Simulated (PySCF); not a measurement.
# trans-Zr(OMe2)2F4: geometry, NMR shifts and electronic excitations, part 2 of 2

PySCF 2.14.0. Atoms count from 0.

## (5) NMR shieldings: KT2/def2-TZVP+pcSseg-1

What the job is given:

```
{"job": {"kind": "nmr", "xc": "KT2", "basis": {"default": "pcSseg-1", "Zr": "def2-TZVP"}, "pop": false}, "charge": 0, "multiplicity": 1}
Zr    -0.065807    -0.046252     0.003099
O     -0.449562    -0.210051     2.256336
C     -1.435827    -1.092024     2.769578
C      0.013202     0.763806     3.176778
H     -1.714006    -1.769966     1.954379
H     -2.306650    -0.509288     3.111367
H     -1.018646    -1.677860     3.604175
H     -0.809929     1.428625     3.482481
H      0.438360     0.258226     4.058472
H      0.787983     1.354564     2.676839
O      0.505671     0.202541    -2.211190
C     -0.170946    -0.475831    -3.254722
C      1.667308     0.865401    -2.689996
H     -1.046297    -0.963872    -2.814880
H      0.507823    -1.215329    -3.709625
H     -0.503080     0.248558    -4.015502
H      2.344919     0.139709    -3.168281
H      1.375227     1.638885    -3.418392
H      2.173736     1.311030    -1.828797
F      1.865935     0.208401     0.071638
F     -1.778201    -0.288986    -0.903416
F     -0.475107     1.787986     0.512049
F     -0.048826    -1.968611     0.315850
```

Method: GIAO KT2/pcSseg-1 Zr:def2-TZVP NMR shielding, scalar relativity only through core potentials, gas phase.

Log:

```text
coarse grid: 90152 points
cycle   1  E = -763.6803196614  dE = -1.917e+00  |g| = 3.348e+00  |ddm| = 5.772e+00
cycle   2  E = -677.4312180090  dE =  8.625e+01  |g| = 1.185e+01  |ddm| = 4.089e+01
cycle   3  E = -765.8554974037  dE = -8.842e+01  |g| = 2.217e+00  |ddm| = 4.076e+01
cycle   4  E = -765.9163176852  dE = -6.082e-02  |g| = 2.485e+00  |ddm| = 2.801e+00
cycle   5  E = -766.9123491912  dE = -9.960e-01  |g| = 2.287e-01  |ddm| = 1.172e+00
cycle   6  E = -766.9095860240  dE =  2.763e-03  |g| = 2.921e-01  |ddm| = 2.851e-01
cycle   7  E = -766.9241244290  dE = -1.454e-02  |g| = 5.793e-02  |ddm| = 1.559e-01
cycle   8  E = -766.9245636706  dE = -4.392e-04  |g| = 2.923e-02  |ddm| = 5.732e-02
cycle   9  E = -766.9247202217  dE = -1.566e-04  |g| = 1.402e-02  |ddm| = 2.505e-02
cycle  10  E = -766.9247471450  dE = -2.692e-05  |g| = 5.508e-03  |ddm| = 8.826e-03
cycle  11  E = -766.9247529032  dE = -5.758e-06  |g| = 9.504e-04  |ddm| = 3.746e-03
final grid: 192536 points
cycle  12  E = -766.9242223045  dE = -1.690e-07  |g| = 2.892e-03  |ddm| = 3.875e-03
cycle  13  E = -766.9242143366  dE =  7.968e-06  |g| = 7.387e-03  |ddm| = 5.298e-03
cycle  14  E = -766.9242237310  dE = -9.394e-06  |g| = 2.914e-04  |ddm| = 3.843e-03
cycle  15  E = -766.9242237476  dE = -1.659e-08  |g| = 1.057e-04  |ddm| = 2.589e-04
cycle  16  E = -766.9242237495  dE = -1.859e-09  |g| = 3.193e-05  |ddm| = 7.170e-05
cycle  17  E = -766.9242237497  dE = -1.949e-10  |g| = 7.885e-06  |ddm| = 2.556e-05
converged SCF energy = -766.9242237497

GIAO shielding tensors (ppm)
atom      isotropic    diamagn.    paramagn.     s11        s22        s33       span
  0 Zr         nan         nan         nan        nan        nan        nan        nan
  1 O      284.495     407.640    -123.145    241.153    273.413    338.917     97.764
  2 C      118.945     245.895    -126.950     88.433     88.752    179.651     91.218
  3 C      118.653     245.312    -126.659     88.456     89.489    178.015     89.559
  4 H       26.242      31.179      -4.938     22.052     26.426     30.248      8.196
  5 H       27.917      28.550      -0.633     24.602     25.718     33.432      8.830
  6 H       27.836      27.766       0.069     24.647     25.260     33.601      8.954
  7 H       27.756      28.690      -0.935     24.453     25.558     33.257      8.804
  8 H       27.961      27.765       0.196     24.766     25.533     33.584      8.818
  9 H       26.692      31.477      -4.785     22.858     26.048     31.171      8.313
 10 O      278.043     405.588    -127.545    230.089    275.637    328.404     98.315
 11 C      117.303     245.945    -128.642     83.459     88.641    179.808     96.349
 12 C      117.192     245.706    -128.514     85.325     86.844    179.407     94.082
 13 H       25.813      31.029      -5.216     21.181     26.933     29.325      8.144
 14 H       27.984      28.641      -0.658     24.789     25.702     33.460      8.671
 15 H       27.846      28.005      -0.159     24.771     25.240     33.526      8.755
 16 H       27.928      28.531      -0.603     24.810     25.520     33.456      8.646
 17 H       27.919      28.183      -0.265     24.707     25.568     33.481      8.775
 18 H       26.135      31.316      -5.181     21.700     26.757     29.947      8.247
 19 F       34.743     481.013    -446.270   -176.011    -69.094    349.333    525.344
 20 F       22.128     480.729    -458.601   -216.990    -53.352    336.724    553.714
 21 F       28.209     481.698    -453.489   -172.180    -96.778    353.584    525.764
 22 F       18.897     481.265    -462.368   -209.267    -82.047    348.005    557.272
```

Wall time 83 s (2 threads of Intel Xeon Platinum 8259CL at 2.50GHz, shared host); peak memory 2.2 GiB.

Key values: δ C2 65.2, O1 49.4, F19 112.6, H4 3.84 ppm (means over like atoms).

## (6) Run by run: NMR shifts

Shifts (ppm), means over like atoms, with basis size and wall time:

```
                    run    C2    H4    O1    F19  functions  time
PBE0/def2-TZVP+pcSseg-1  64.0  3.77  37.2  109.9        270  82 s
 KT2/def2-TZVP+pcSseg-1  65.2  3.84  49.4  112.6        270  83 s
```

## (7) What came out

The summary covers parts 1 to 2.

| quantity | value |
| --- | --- |
| point group | C1 |
| rotational constants (main isotopes) | 1.34, 0.56, 0.50 GHz |
| 13C shifts against TMS (PBE0/def2-TZVP+pcSseg-1, means over atoms taken as alike) | 64.0 ppm |
| 1H shifts against TMS (PBE0/def2-TZVP+pcSseg-1, means over atoms taken as alike) | 3.77 ppm |
| 17O shifts against H2O (PBE0/def2-TZVP+pcSseg-1, means over atoms taken as alike) | 37.2 ppm |
| 19F shifts against CFCl3 (PBE0/def2-TZVP+pcSseg-1, means over atoms taken as alike) | 109.9 ppm |
| potential on the surface of density 0.002 e/bohr³, 1st and 99th percentile | -1.75 V and 1.12 V |
| lowest singlet (CAM-B3LYP/def2-SVPD) | 7.94 eV (156 nm), f = 0.023 |
| brightest single state of those computed | state 7, 8.41 eV, f = 0.071 |
| lowest triplet | 7.79 eV |
| range of the shift of O1 (with its like atoms) | 37.2 to 49.4 ppm |

The start of the PBE0/def2-SVP relaxation was shaken at random by about 0.03 Å, so part of the energy gained, and of the first lengths quoted, undoes that. The optimisation took 40 steps and gained 2.773 eV; among the close pairs (by a distance rule), Zr0–C11 changed most, from 2.810 to 3.288 Å. At PBE0/def2-TZVP+pcSseg-1: The widest tensor belongs to F19, F20, F21, F22: span 513 ppm, with a paramagnetic part of -413 ppm. The lowest singlet, at 7.94 eV, is HOMO→LUMO+1 0.62, HOMO→LUMO 0.29 and is weak; of the 10 states computed, the strongest absorption comes from state 7 at 8.41 eV. The lowest triplet lies 0.15 eV below the lowest singlet (triplets in Tamm-Dancoff, singlets in full TDDFT). Across the 2 runs the shift of O1 (with its like atoms) moves most, between 37.2 (PBE0/def2-TZVP+pcSseg-1) and 49.4 ppm (KT2/def2-TZVP+pcSseg-1). Spin-orbit coupling is left out, which matters for shieldings and couplings at and beside the heavy atoms. The geometry optimisation behind these runs did not converge, so the values belong to an unrelaxed structure.
